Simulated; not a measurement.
# TiTePd3: from a guess to a relaxed structure, part 2 of 2

Where does this trial cell of TiTePd3 go when cell and atoms are let free?

DFT PBE, scalar-relativistic, plane waves, PAW.

### 4 Spin check on a coarse mesh

Contents of input.yaml:

```yaml
crystal:
  lattice:
    - [4.7311257508, 0.0, 0.0]
    - [0.0, 4.7311257508, 0.0]
    - [0.0, 0.0, 4.7311257508]
  atoms:
    - { symbol: Ti, position: [0.5, 0.5, 0.5], spin: 1.0 }
    - { symbol: Te, position: [0.0, 0.0, 0.0] }
    - { symbol: Pd, position: [0.0, 0.5, 0.5], spin: 1.0 }
    - { symbol: Pd, position: [0.5, 0.5, 0.0], spin: 1.0 }
    - { symbol: Pd, position: [0.5, 0.0, 0.5], spin: 1.0 }
basis:
  ecutwfc: 420
kpoints:
  mp_grid: { grid: [4, 4, 4] }
hamiltonian:
  xc: pbe
scf:
  occupations: { method: gaussian, width: 0.1 }
  lower_state_search: "off"
output:
  forces: true
  stress: true
  eigenvalues: true
  populations: true
magnetization:
  spin_polarized: true
```

Started as:

```
$ dft run input.yaml --threads 1 --pin off --max-ram 2560MiB --backend cpu --events-out ev --progress --plain --runs-dir out
```

Output, cut to the lines that bear on the results:

```text
[...]
SCF converged after 19 iterations
Magnetization: -0.0001 μB (41.0000 up, 41.0000 down)
Absolute magnetization: 0.0001 μB (∫|ρ↑−ρ↓|, with the PAW one-centre terms)
Spin contamination: 0.0000 ħ² per cell (⟨S²⟩ above its minimum at these occupations)
[...]
        0.000000       0.114222       0.000000
        0.000000       0.000000       0.114222
  P = ⅓ Tr σ = 0.1142 GPa (1.142 kbar)
--- Band table (eV; the first three rows and the last of 20) ---
[...]
--- Löwdin populations: 5 sites ---
  site symbol       q [e]    m [muB]
     0     Ti     12.4841    -0.0001
     1     Te     16.5984    -0.0000
     2     Pd     17.2792     0.0000
     3     Pd     17.2792     0.0000
     4     Pd     17.2792     0.0000
  spilling = 0.013169 (of n_electrons = 82.000000)
```

It took 13 s on 1 thread of Arm Neoverse V1, shared host; peak memory 0.42 GiB.

By site:

```csv
atom,Löwdin electrons
Ti1,12.48
Te2,16.60
Pd3,17.28
Pd4,17.28
Pd5,17.28
```

The Löwdin counts miss 1.08 of the 82 electrons, which the atomic orbitals do not span, so they are no charges.

The same cell is solved with trial moments on Pd and Ti. The largest site moment that stays is 0.00 μB and the cell's total 0.00 μB. The workflow keeps spin only above 0.25 μB on a site, so the next run goes without spin.

### 5 Full relaxation

The end of the coarse run is made exact in the group found at a tolerance of 0.06 Å and reduced to its primitive cell.

Contents of input.yaml:

```yaml
crystal:
  lattice:
    - [4.7311257508, 0.0, 0.0]
    - [0.0, 4.7311257508, 0.0]
    - [0.0, 0.0, 4.7311257508]
  atoms:
    - { symbol: Ti, position: [0.5, 0.5, 0.5] }
    - { symbol: Te, position: [0.0, 0.0, 0.0] }
    - { symbol: Pd, position: [0.0, 0.5, 0.5] }
    - { symbol: Pd, position: [0.5, 0.5, 0.0] }
    - { symbol: Pd, position: [0.5, 0.0, 0.5] }
basis:
  ecutwfc: 420
kpoints:
  mp_grid: { grid: [8, 8, 8] }
hamiltonian:
  xc: pbe
scf:
  occupations: { method: gaussian, width: 0.1 }
output:
  forces: true
  stress: true
  eigenvalues: true
relax:
  adjacent_minimum: "off"
  f_tol: 0.01
  max_steps: 80
  cell: { stress_tol: 0.05 }
```

Started as:

```
$ dft run input.yaml --threads 1 --pin off --max-ram 2560MiB --backend cpu --events-out ev --progress --plain --runs-dir out
```

Output:

```text
Warning: RAYON_NUM_THREADS=1 ignored (pool sized by the plan → 1); use --threads N
[... 10 set-up lines as earlier in the session ...]
Crystal: 5 atoms, lattice volume = 105.899 Å³
Basis set: ecut = 420 eV, 2103 PW (Γ), exchange–correlation on 64×64×64 points (8 copies of the dense FFT grid, shifted against one another)
Bands: 50, of which v1, the nominal top of the filled ones, is band 41 counted from 1 (40 counted from 0)
Symmetry: 48 space group operations
Space group: Pm-3m (ITA 221), of the structure as read, at distance tolerance 4.7e-5 Å
k-points: 35 of 512
[... 10 set-up lines as earlier in the session ...]
SCF iter   1: F=—  HF=-30396.350028 eV  |F-HF|=—  |Δ(HF+E_count)|=         —  Δρ=1.34e-2  dr2=4.11e-1  ethr=1.77e-3  ⟨swp⟩=6.6  Hψ=6567  notcnv=0
preconditioner: auto → Kerker (q_TF=auto, 2.614 Å⁻¹)  [metal: Δε(μ)=0.014 eV  Ē_g=5.500 eV  σ=0.100 eV  W_gap=0.08  n_scr=26 (ndim 8)  ℏωp=22.8 eV  f_vac=0.000  D(μ)=4.11/eV (n_scr^D=26)]
SCF iter   2: F=—  HF=-30396.329652 eV  |F-HF|=—  |Δ(HF+E_count)|=   2.04e-2  Δρ=7.51e-3  dr2=1.53e-1  ethr=5.02e-4  ⟨swp⟩=1.1  Hψ=2033  notcnv=0
SCF iter   3: F=—  HF=-30396.316288 eV  |F-HF|=—  |Δ(HF+E_count)|=   1.34e-2  Δρ=9.53e-4  dr2=1.35e-3  ethr=1.87e-4  ⟨swp⟩=1.1  Hψ=1701  notcnv=0
SCF iter   4: F=—  HF=-30396.316280 eV  |F-HF|=—  |Δ(HF+E_count)|=   7.83e-6  Δρ=2.94e-4  dr2=6.65e-5  ethr=1.65e-6  ⟨swp⟩=2.0  Hψ=2357  notcnv=0
SCF iter   5: F=—  HF=-30396.316216 eV  |F-HF|=—  |Δ(HF+E_count)|=   6.38e-5  Δρ=8.76e-5  dr2=1.13e-5  ethr=8.11e-8  ⟨swp⟩=2.0  Hψ=2691  notcnv=0
SCF iter   6: F=—  HF=-30396.316216 eV  |F-HF|=—  |Δ(HF+E_count)|=   1.67e-7  Δρ=3.16e-5  dr2=1.49e-6  ethr=1.38e-8  ⟨swp⟩=2.6  Hψ=2702  notcnv=0
SCF iter   7: F=—  HF=-30396.316216 eV  |F-HF|=—  |Δ(HF+E_count)|=   1.05e-7  Δρ=1.16e-5  dr2=2.29e-7  ethr=1.82e-9  ⟨swp⟩=2.3  Hψ=2536  notcnv=0
SCF iter   8: F=-30396.316216 eV  HF=-30396.316216 eV  |F-HF|=3.57e-9  |Δ(HF+E_count)|=   3.34e-8  Δρ=3.37e-6  dr2=1.03e-8  ethr=1.22e-10  ⟨swp⟩=8.8  Hψ=6579  notcnv=0
SCF 1 converged in 8 iterations: F = -30396.316216 eV  dr2 = 1.03e-8
relax step   1: F+E_penalty+E_count = -30396.31621602 eV  Δ(F+E_penalty+E_count) = +0.000e0 eV  max|allowed force component| = 4.144e-29 eV/Å  Δτ_max = 0.0000 Å  P = -0.250 GPa  Ω = 105.899 Å³  (8 SCF iters, dr2 threshold 1.00e-7 eV, accepted)
Crystal: 5 atoms, lattice volume = 105.591 Å³
[... 2 set-up lines as earlier in the session ...]
iter 1 solved again at ethr=2.76e-6 eV; its pass at ethr=3.10e-3 eV (dr2=2.26e-3 eV) is discarded
SCF iter   1: F=—  HF=-30396.316780 eV  |F-HF|=—  |Δ(HF+E_count)|=         —  Δρ=1.06e-3  dr2=2.30e-3  ethr=2.76e-6  ⟨swp⟩=1.0  Hψ=5514  notcnv=0
preconditioner: auto → Kerker (q_TF=auto, 2.616 Å⁻¹)  [metal: Δε(μ)=0.044 eV  Ē_g=5.559 eV  σ=0.100 eV  W_gap=0.24  n_scr=26 (ndim 8)  ℏωp=22.9 eV  f_vac=0.000  D(μ)=3.53/eV (n_scr^D=26)]
SCF iter   2: F=—  HF=-30396.316659 eV  |F-HF|=—  |Δ(HF+E_count)|=   1.21e-4  Δρ=5.81e-4  dr2=7.51e-4  ethr=2.76e-6  ⟨swp⟩=1.0  Hψ=1750  notcnv=0
SCF iter   3: F=—  HF=-30396.316596 eV  |F-HF|=—  |Δ(HF+E_count)|=   6.25e-5  Δρ=6.84e-5  dr2=4.07e-6  ethr=9.16e-7  ⟨swp⟩=1.0  Hψ=1750  notcnv=0
SCF iter   4: F=—  HF=-30396.316553 eV  |F-HF|=—  |Δ(HF+E_count)|=   4.27e-5  Δρ=1.36e-5  dr2=1.25e-7  ethr=4.97e-9  ⟨swp⟩=2.1  Hψ=2764  notcnv=0
iter 5 did not close the SCF: its close was put off for the readings that it lacked (scf_convergence_deferred on its scf_iter line)
SCF iter   5: F=-30396.316553 eV  HF=-30396.316553 eV  |F-HF|=5.69e-9  |Δ(HF+E_count)|=   2.85e-8  Δρ=4.55e-6  dr2=1.26e-8  ethr=1.52e-10  ⟨swp⟩=2.0  Hψ=2732  notcnv=0
SCF iter   6: F=-30396.316553 eV  HF=-30396.316553 eV  |F-HF|=5.57e-10  |Δ(HF+E_count)|=   6.46e-9  Δρ=1.19e-6  dr2=1.75e-9  ethr=1.54e-11  ⟨swp⟩=2.0  Hψ=5308  notcnv=0
SCF 2 converged in 6 iterations: F = -30396.316553 eV  dr2 = 1.75e-9
relax step   2: F+E_penalty+E_count = -30396.31655346 eV  Δ(F+E_penalty+E_count) = -3.374e-4 eV  max|allowed force component| = 1.551e-29 eV/Å  Δτ_max = 0.0000 Å  P = -0.008 GPa  Ω = 105.591 Å³  energy of the carried Pulay correction = +8.806e-5 eV  (6 SCF iters, dr2 threshold 1.56e-7 eV, accepted)
Initial wavefunctions: pseudopotential atomic-orbital guess (no wavefunctions were taken with the density)
iter 1 solved again at ethr=3.30e-8 eV; its pass at ethr=3.10e-3 eV (dr2=2.71e-5 eV) is discarded
SCF iter   1: F=—  HF=-30396.316523 eV  |F-HF|=—  |Δ(HF+E_count)|=         —  Δρ=7.26e-6  dr2=4.29e-8  ethr=3.30e-8  ⟨swp⟩=3.7  Hψ=11451  notcnv=0
preconditioner: auto → Kerker (q_TF=auto, 2.616 Å⁻¹)  [metal: Δε(μ)=0.031 eV  Ē_g=5.566 eV  σ=0.100 eV  W_gap=0.18  n_scr=26 (ndim 8)  ℏωp=22.9 eV  f_vac=0.000  D(μ)=3.53/eV (n_scr^D=26)]
SCF iter   2: F=—  HF=-30396.316479 eV  |F-HF|=—  |Δ(HF+E_count)|=   4.41e-5  Δρ=3.71e-6  dr2=1.18e-8  ethr=5.24e-11  ⟨swp⟩=3.0  Hψ=3619  notcnv=0
SCF iter   3: F=—  HF=-30396.316479 eV  |F-HF|=—  |Δ(HF+E_count)|=  9.86e-10  Δρ=2.25e-6  dr2=4.90e-9  ethr=1.44e-11  ⟨swp⟩=1.0  Hψ=1751  notcnv=0
SCF iter   4: F=—  HF=-30396.316479 eV  |F-HF|=—  |Δ(HF+E_count)|=  5.82e-10  Δρ=3.18e-7  dr2=1.44e-10  ethr=5.97e-12  ⟨swp⟩=1.1  Hψ=1752  notcnv=0
iter 5 did not close the SCF: its close was put off for the readings that it lacked (scf_convergence_deferred on its scf_iter line)
SCF iter   5: F=-30396.316479 eV  HF=-30396.316479 eV  |F-HF|=0.00e0  |Δ(HF+E_count)|=  1.46e-11  Δρ=5.76e-8  dr2=3.52e-12  ethr=1.00e-12  ⟨swp⟩=1.1  Hψ=1760  notcnv=0
iter 6 did not close the SCF: its close was put off for the readings that it lacked (scf_convergence_deferred on its scf_iter line)
SCF iter   6: F=-30396.316479 eV  HF=-30396.316479 eV  |F-HF|=0.00e0  |Δ(HF+E_count)|=  3.64e-12  Δρ=1.21e-8  dr2=1.75e-13  ethr=1.00e-12  ⟨swp⟩=1.0  Hψ=1750  notcnv=0
iter 7 did not close the SCF: its close was put off for the readings that it lacked (scf_convergence_deferred on its scf_iter line)
SCF iter   7: F=-30396.316479 eV  HF=-30396.316479 eV  |F-HF|=0.00e0  |Δ(HF+E_count)|=  3.64e-12  Δρ=6.23e-9  dr2=4.55e-14  ethr=1.00e-12  ⟨swp⟩=1.0  Hψ=1750  notcnv=0
iter 8 did not close the SCF: its close was put off for the readings that it lacked (scf_convergence_deferred on its scf_iter line)
SCF iter   8: F=-30396.316479 eV  HF=-30396.316479 eV  |F-HF|=7.28e-12  |Δ(HF+E_count)|=    0.00e0  Δρ=2.34e-9  dr2=7.56e-15  ethr=1.00e-12  ⟨swp⟩=1.0  Hψ=1750  notcnv=0
SCF iter   9: F=-30396.316479 eV  HF=-30396.316479 eV  |F-HF|=3.64e-12  |Δ(HF+E_count)|=    0.00e0  Δρ=8.88e-10  dr2=7.95e-16  ethr=1.00e-12  ⟨swp⟩=2.1  Hψ=4313  notcnv=0
SCF 3 converged in 9 iterations: F = -30396.316479 eV  dr2 = 7.95e-16
relax step   3: F+E_penalty+E_count = -30396.31647912 eV  Δ(F+E_penalty+E_count) = +7.434e-5 eV  max|allowed force component| = 1.993e-29 eV/Å  Δτ_max = 0.0000 Å  P = -0.008 GPa  Ω = 105.591 Å³  stress off target by 7.86e-3 GPa  SCF on the basis re-selected at this cell (its energy is not comparable with the rows above)  (9 SCF iters)
basis re-selected at this cell: Δ(F+E_penalty+E_count) = +7.434e-5 eV, ΔP = +0.000 GPa vs the last step (what re-selecting the basis moved, of the pressure what is left beyond the Pulay correction that the steps carried, after the strain that the cell walked since its last selection, with what the two solves' SCF thresholds leave and, on support functions, any second-order correction that the steps lacked; it is no measure of the basis error at this ecutwfc). This SCF's stress stands 7.86e-3 GPa from its target on what of the cell is left free (relax.cell.stress_tol is 5.00e-2 GPa) and its largest allowed force component is 1.99e-29 eV/Å (relax.f_tol is 1.00e-2 eV/Å): within both
SCF converged after 9 iterations
Free energy (F): -30396.316479 eV
Harris-Foulkes:  -30396.316479 eV  (|F-HF|=3.64e-12)
Internal energy: -30396.298819 eV  (E = F + TS)
E sigma→0 (E₀):  -30396.307649 eV
Entropy (-TS):   -0.017660 eV (-3.532 meV/atom)
Fermi energy:    13.332746 eV
--- Per-component energies (eV) ---
  E_band       = -1161.964252
  E_kinetic    = 1998.606314
  E_local      = -9312.153230  (includes V_loc(G=0)·N_el)
  E_nonlocal   = 352.516829
  E_hartree    = 4100.984310
  E_xc         = -724.964735
  E_vxc        = -856.893870  (∫ρ·V_xc dr)
  E_paw        = -16964.707993  (= ΣΔE_a)
  E_vpaw       = -1546.009405  (= ΣTr[D̂ρ^β])
  E_aug_tail   = 0.000490  (compensation charges beyond the density's cutoff)
  E_ewald      = -9846.580805
  E_smearing   = -0.017660  (= −TS)
  E_closure    = 0.000000  (closes the sum)
  Σ components = -30396.316479   (vs F -30396.316479, Δ=0.00e0)
--- Forces (eV/Å), atoms counted from 1 ---
  atom   1  Ti     0.00000000     0.00000000     0.00000000
  atom   2  Te     0.00000000     0.00000000     0.00000000
  atom   3  Pd     0.00000000     0.00000000     0.00000000
  atom   4  Pd    -0.00000000    -0.00000000     0.00000000
  atom   5  Pd     0.00000000     0.00000000    -0.00000000
  max |Σ_I F_I| component: 2.66e-29 eV/Å
--- Stress (GPa, compression-positive) ---
       -0.007857       0.000000       0.000000
       -0.000000      -0.007857      -0.000000
        0.000000      -0.000000      -0.007857
  P = ⅓ Tr σ = -0.0079 GPa (-0.079 kbar)
--- Band table (eV; the first three rows and the last of 35) ---
  k-point 0: bands = ["-71.4508", "-71.4469", "-71.4469", "-44.4565", "-37.7025", "-37.7025", "-37.7025", "-36.9748", "-36.9748", "-36.9748", "-36.9711", "-36.9711", "-36.9711", "-23.9888", "-23.9888", "-23.9865", "-23.9865", "-23.9865", "-20.7454", "-20.7454", "-20.7454", "1.9187", "7.8263", "8.2585", "8.2585", "8.2585", "8.3885", "8.3885", "9.8982", "9.8982", "10.7975", "10.7975", "10.7975", "11.0117", "11.0117", "11.0117", "11.0333", "11.0814", "11.0814", "11.0814", "11.5695", "14.1522", "14.1522", "15.3330", "15.3330", "15.3330", "17.1200", "17.1200", "17.1200", "18.8671"]
  k-point 1: bands = ["-71.4507", "-71.4470", "-71.4469", "-44.4580", "-37.7024", "-37.7024", "-37.6983", "-36.9749", "-36.9746", "-36.9746", "-36.9712", "-36.9712", "-36.9711", "-23.9888", "-23.9888", "-23.9865", "-23.9865", "-23.9865", "-20.7553", "-20.7456", "-20.7456", "1.9562", "7.8585", "8.2696", "8.3208", "8.3208", "8.3922", "8.5078", "9.6705", "9.9588", "10.4100", "10.4592", "10.4592", "10.7805", "10.9292", "10.9292", "11.0815", "11.5274", "11.5296", "11.5296", "11.8158", "14.1532", "14.2470", "15.1837", "15.1837", "15.3294", "16.5766", "17.1206", "17.1206", "18.6847"]
  k-point 2: bands = ["-71.4503", "-71.4474", "-71.4469", "-44.4617", "-37.7024", "-37.7024", "-37.6883", "-36.9751", "-36.9743", "-36.9743", "-36.9716", "-36.9716", "-36.9711", "-23.9888", "-23.9886", "-23.9865", "-23.9865", "-23.9865", "-20.7791", "-20.7462", "-20.7462", "2.0511", "7.8331", "8.2970", "8.4007", "8.4883", "8.4883", "8.8643", "9.1471", "10.1268", "10.1325", "10.1325", "10.3724", "10.7255", "10.7255", "10.7389", "11.0817", "11.4046", "12.1410", "12.1410", "12.2398", "14.1566", "14.4621", "14.8972", "14.8972", "15.3208", "15.6263", "16.8846", "16.8846", "18.2415"]
  k-point 34: bands = ["-71.4482", "-71.4482", "-71.4482", "-44.4876", "-37.6784", "-37.6784", "-37.6654", "-36.9856", "-36.9856", "-36.9856", "-36.9606", "-36.9606", "-36.9606", "-23.9883", "-23.9883", "-23.9866", "-23.9866", "-23.9866", "-20.8161", "-20.8161", "-20.8161", "2.4035", "8.9471", "8.9471", "8.9471", "9.7751", "9.7751", "9.7751", "10.0346", "10.0346", "10.0346", "10.0648", "10.0648", "10.0648", "10.7228", "11.0628", "11.0628", "11.3016", "11.3016", "11.3016", "12.5900", "13.1165", "13.1165", "13.5199", "13.5199", "13.5199", "14.1374", "14.1374", "14.1374", "20.8104"]
--- Relaxed structure (2 steps of the walk, 2 accepted, 1 SCFs on fresh bases) ---
  F+E_penalty+E_count = -30396.31647912 eV   max|allowed force component| = 1.993e-29 eV/Å   (the final SCF, on the basis selected at the relaxed cell)
  cell:  # Å, volume = 105.5907 Å³
    - [4.726524655972692, -6.419766481290785e-35, 3.2098832406453924e-35]
    - [-6.419766481290785e-35, 4.726524655972692, -8.024708101613481e-36]
    - [3.2098832406453924e-35, -8.024708101613481e-36, 4.726524655972692]
  atoms:
    - { symbol: Ti, position: [0.5, 0.5, 0.5] }
    - { symbol: Te, position: [-3.180284879974085e-36, 5.167962929957887e-38, 2.729744521977756e-37] }
    - { symbol: Pd, position: [4.240379839965447e-37, 0.5, 0.5] }
    - { symbol: Pd, position: [0.5, 0.5, -7.155640979941675e-38] }
    - { symbol: Pd, position: [0.5, 8.646399517429659e-38, 0.5] }
```

Wall time 30 s (1 thread of Arm Neoverse V1, shared host); peak memory 0.46 GiB.

Relaxation path:

```csv
step,energy from step 1 (eV/cell),largest force component (eV/Å),pressure (GPa),volume (Å³)
1,0.0000,0.0000,-0.25,105.90
2,-0.0003,0.0000,-0.01,105.59
3,-0.0003,0.0000,-0.01,105.59
```

Step 1 is the start. Step 3 repeats the geometry before it on a plane-wave basis chosen anew for that cell, so its energy need not be comparable with the rows above.

|  | before | after | change |
| --- | --- | --- | --- |
| a (Å) | 4.731 | 4.727 | -0.1 % |
| b (Å) | 4.731 | 4.727 | -0.1 % |
| c (Å) | 4.731 | 4.727 | -0.1 % |
| volume (Å³/atom) | 21.18 | 21.12 | -0.3 % |
| shortest distance (Å) | 2.366 | 2.363 | -0.1 % |
| space group (0.01 Å) | Pm-3m | Pm-3m | same |

The run keeps the 48 symmetry operations of the start, so it could not have lowered the symmetry.

### 6 What came out

This closing draws on all 2 parts. Changes of volume or cell count from the first structure of part 1.

| quantity | value |
| --- | --- |
| symmetry at the end (tolerance 0.05 Å) | space group Pm-3m (No. 221) |
| conventional cell | a = 4.727 Å, b = 4.727 Å, c = 4.727 Å, α = 90.00°, β = 90.00°, γ = 90.00° |
| volume | 21.12 Å³/atom |
| energy over the elements | +0.37 eV/atom |
| gap on the mesh | none (metal) |

The symmetry goes from space group Pmmm (No. 47) to space group Pm-3m (No. 221), and the volume per atom grows by 25.5 % from the first guess. With a positive formation energy it can't be a ground state. No finished test with a distortion of lower symmetry is shown, so the end may be a saddle point. Spin-orbit coupling is left out for Te. Other magnetic orders were not searched.
